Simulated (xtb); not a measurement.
# GFN-FF run of CH5AlBN (SMILES [BH2][Al]1[CH2][NH]1)

Aim: energy and gradient of CH5AlBN. 

Program for the calculation: xtb 6.7.1.

5 further runs of the same task are left out: 2 that didn't finish, 3 set aside as unsound or not needed.

## Step 1: The system as given

The species is CH5AlBN (9 atoms), meant as a singlet with charge 0. SMILES: `[BH2][Al]1[CH2][NH]1`. The shape was relaxed beforehand at GFN2-xTB.

Bond lengths: B1–Al2 2.061 Å, Al2–C3 1.950 Å, Al2–N4 1.765 Å, C3–N4 1.555 Å, B1–H5 1.177 Å, B1–H6 1.178 Å, C3–H7 1.094 Å, C3–H8 1.094 Å, N4–H9 1.012 Å. Some angles: B1–Al2–C3 155.0°, B1–Al2–N4 155.8°, C3–Al2–N4 49.2°, Al2–C3–N4 59.2°, Al2–N4–C3 71.6°, Al2–B1–H5 121.4°, Al2–B1–H6 122.7°, Al2–C3–H7 126.8°, Al2–C3–H8 124.5°, N4–C3–H7 111.6°.

## Step 2: Energy and gradient at GFN-FF

detailed.inp

```
$chrg 0
$spin 0
$end
```

coord

```
$coord
     -1.729420657474      3.303184574062     -2.563356796271  b
     -0.324560461904      0.549475665257     -0.195359886764  al
      1.604566452420     -2.480643483796      0.627974888474  c
      0.165086474247     -0.998663565081      2.718238749445  n
     -1.578374848332      3.115742639760     -4.773958416858  h
     -2.832737255337      5.084761672576     -1.813607956326  h
      0.950759007822     -4.437757242026      0.496393258417  h
      3.641596728460     -2.511578300456      0.982865454679  h
      0.270533192001     -1.712224149740      4.488685361085  h
$end
```

Run with:

```
xtb coord --grad -I detailed.inp --gfnff --parallel 1 > xtb.out 2> xtb.err
```

Output:

```text
* xtb version 6.7.1
   ID    Z sym.   atoms
    1    5 b      1
    2   13 al     2
    3    6 c      3
    4    7 n      4
    5    1 h      5-9

           -------------------------------------------------
          |                Calculation Setup                |
           -------------------------------------------------

          program call               : xtb coord --grad -I detailed.inp --gfnff --parallel 1
          coordinate file            : coord
          omp threads                :                     1

          ==================== Thresholds ====================
          CN  :   150.00000
          rep :   500.00000
          disp:  2500.00000
          HB1 :   250.00000
          HB2 :   450.00000

          Pauling EN used:
          Z : 1  EN :  2.20
          Z : 5  EN :  2.04
          Z : 6  EN :  2.55
          Z : 7  EN :  3.04
          Z :13  EN :  1.61
          electric field strengths (au): 0.000

           -------------------------------------------------
          |           Force Field Initialization            |
           -------------------------------------------------

          distances ...
          ----------------------------------------
          generating topology and atomic info file ...
          pair mat ...
          computing topology distances matrix with Floyd-Warshall algo ...
          making topology EEQ charges ...
          #fragments for EEQ constrain: 1
          ----------------------------------------
          generating topology and atomic info file ...
          pair mat ...
          computing topology distances matrix with Floyd-Warshall algo ...
          making topology EEQ charges ...
          #fragments for EEQ constrain: 1
          rings ...
          # BATM   30
          # H in HB   5

  atom   neighbors  erfCN metchar sp-hybrid imet pi  qest     coordinates
    1  b       3    2.74   0.03         2    0    0  -0.104   -1.729421    3.303185   -2.563357
    2  al      3    2.76   0.04         2    1    0   0.131   -0.324560    0.549476   -0.195360
    3  c       3    3.48   0.00         2    0    1  -0.029    1.604566   -2.480643    0.627975
    4  n       3    2.78   0.00         2    0    1  -0.240    0.165086   -0.998664    2.718239
    5  h       1    0.96   0.01         0    0    0   0.038   -1.578375    3.115743   -4.773958
    6  h       1    0.96   0.01         0    0    0   0.038   -2.832737    5.084762   -1.813608
    7  h       1    0.97   0.00         0    0    0   0.032    0.950759   -4.437757    0.496393
    8  h       1    0.97   0.00         0    0    0   0.032    3.641597   -2.511578    0.982865
    9  h       1    0.98   0.00         0    0    0   0.102    0.270533   -1.712224    4.488685

          #atoms :   9
          #bonds :   9
          #angl  :   12
          #tors  :   16
          #nmol  :   1
          #optfrag :   1
           -------------------------------------------------
          |                   G F N - F F                   |
          |          A general generic force-field          |
          |                  Version 1.0.3                  |
           -------------------------------------------------
          Number of HB bonds (bound hydrogen)     30
          Number of HB bonds (unbound hydrogen)   0
          Number of XB bonds                      0

 E+G (total)                   0 d,  0 h,  0 min,  0.000 sec
 distance/D3 list               ...        0 min,  0.000 sec (  0.934%)
 non bonded repulsion           ...        0 min,  0.000 sec ( 17.072%)
 dCN                            ...        0 min,  0.000 sec (  4.963%)
 EEQ energy and q               ...        0 min,  0.000 sec ( 11.231%)
 D3                             ...        0 min,  0.000 sec ( 13.707%)
 EEQ gradient                   ...        0 min,  0.000 sec (  2.630%)
 bonds                          ...        0 min,  0.000 sec (  9.276%)
 bend and torsion               ...        0 min,  0.000 sec ( 14.800%)
 bonded ATM                     ...        0 min,  0.000 sec (  5.868%)
 HB/XB (incl list setup)        ...        0 min,  0.000 sec ( 12.967%)

         :::::::::::::::::::::::::::::::::::::::::::::::::::::
         ::                     SUMMARY                     ::
         :::::::::::::::::::::::::::::::::::::::::::::::::::::
         :: total energy              -1.228073893979 Eh    ::
         :: gradient norm              0.192007835208 Eh/a0 ::
         ::.................................................::
         :: bond energy               -1.274814133065 Eh    ::
         :: angle energy               0.014103862581 Eh    ::
         :: torsion energy             0.016621421376 Eh    ::
         :: repulsion energy           0.039585052727 Eh    ::
         :: electrostat energy        -0.020799207928 Eh    ::
         :: dispersion energy         -0.002906978268 Eh    ::
         :: HB energy                  0.000000000000 Eh    ::
         :: XB energy                  0.000000000000 Eh    ::
         :: bonded atm energy          0.000136088597 Eh    ::
         :: external energy            0.000000000000 Eh    ::
         :: add. restraining           0.000000000000 Eh    ::
         :: total charge               0.000000000000 e     ::
         :::::::::::::::::::::::::::::::::::::::::::::::::::::

           -------------------------------------------------
          |                Property Printout                |
           -------------------------------------------------

molecular dipole:
                 x           y           z       tot (Debye)
 q only:        0.067      -0.048      -0.220       0.597

           -------------------------------------------------
          | TOTAL ENERGY               -1.228073893979 Eh   |
          | GRADIENT NORM               0.192007835208 Eh/α |
           -------------------------------------------------
########################################################################
[WARNING] Runtime exception occurred
-1- gfnff_setup: Could not read topology file.
########################################################################

------------------------------------------------------------------------
------------------------------------------------------------------------
 total:
 * wall-time:     0 d,  0 h,  0 min,  0.003 sec
 *  cpu-time:     0 d,  0 h,  0 min,  0.003 sec
 * ratio c/w:     0.991 speedup
 SCF:
 * wall-time:     0 d,  0 h,  0 min,  0.000 sec
 *  cpu-time:     0 d,  0 h,  0 min,  0.000 sec
 * ratio c/w:     0.997 speedup
```

Standard error:

```text
normal termination of xtb
```

It took 0.027 s on 1 thread of Intel Xeon Platinum 8488C (Sapphire Rapids), shared host.

## Step 3: Summary of results

Level: GFN-FF.

| quantity | value |
| --- | --- |
| steric energy (arbitrary zero) | -1.22807 Eh |
| dipole moment (from atomic charges) | 0.60 D |
| dispersion energy | -7.63 kJ/mol |
| largest force on an atom | 6.950 eV/Å |

